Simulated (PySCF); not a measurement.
**C8H16: NMR shifts at several levels of theory**

Computed with PySCF 2.14.0, with density-fitted response routines of our own, on a single molecule in the gas phase. Atoms count from 0, in the outputs and in this text.

## 1. The starting structure

24 atoms, charge 0, multiplicity 1; geometry from: GFN2-xTB.

Bonds of the start (Å): C0–C1 1.53, C1–C2 1.53, C1–C3 1.53, C3–C4 1.53, C4–C5 1.52, C5–C6 1.53, C6–C7 1.54, C7–C3 1.54, C0–H8 1.09, C0–H9 1.09, C0–H10 1.09, C1–H11 1.10, C2–H12 1.09, C2–H13 1.09, C2–H14 1.09, C3–H15 1.10, C4–H16 1.09, C4–H17 1.09, C5–H18 1.09, C5–H19 1.09, C6–H20 1.09, C6–H21 1.09, C7–H22 1.09, C7–H23 1.09.

## 2. Optimising the geometry at PBE0-D3(BJ)/def2-SVP

The job: settings as JSON, then the geometry in Å.

```
{"job": {"xc": "PBE0", "basis": "def2-SVP", "d3": "d3bj", "grid": 1, "kind": "geom"}, "charge": 0, "multiplicity": 1}
C     -2.091575     0.346012     1.280280
C     -1.320803    -0.327042     0.145001
C     -2.143570    -0.255514    -1.140830
C      0.052030     0.332025    -0.033549
C      0.857735    -0.205291    -1.222455
C      2.295404     0.153220    -0.866244
C      2.377141    -0.205646     0.615759
C      0.986344     0.129791     1.180053
H     -2.271511     1.392446     1.041809
H     -3.053121    -0.140851     1.427668
H     -1.538874     0.297588     2.214677
H     -1.169376    -1.382261     0.401456
H     -2.230995     0.775716    -1.476509
H     -3.144731    -0.644865    -0.968270
H     -1.684864    -0.839556    -1.933928
H     -0.106749     1.404986    -0.185364
H      0.752303    -1.290293    -1.281757
H      0.543756     0.229124    -2.169924
H      2.454459     1.224310    -1.004365
H      3.027160    -0.383633    -1.468600
H      2.577389    -1.273123     0.720833
H      3.170948     0.335445     1.129361
H      1.021708     1.031021     1.791353
H      0.628057    -0.683845     1.811102
```

Launch:

```console
> OMP_NUM_THREADS=1 python probes_run.py task.json out
```

The driver reads the jobs from task.json and runs them one after another.

**Question.** How long does this first job take on 1 thread of Intel Xeon Platinum 8488C, shared host, and how much memory does it need?

About 67 s, with a peak of 0.89 GiB.
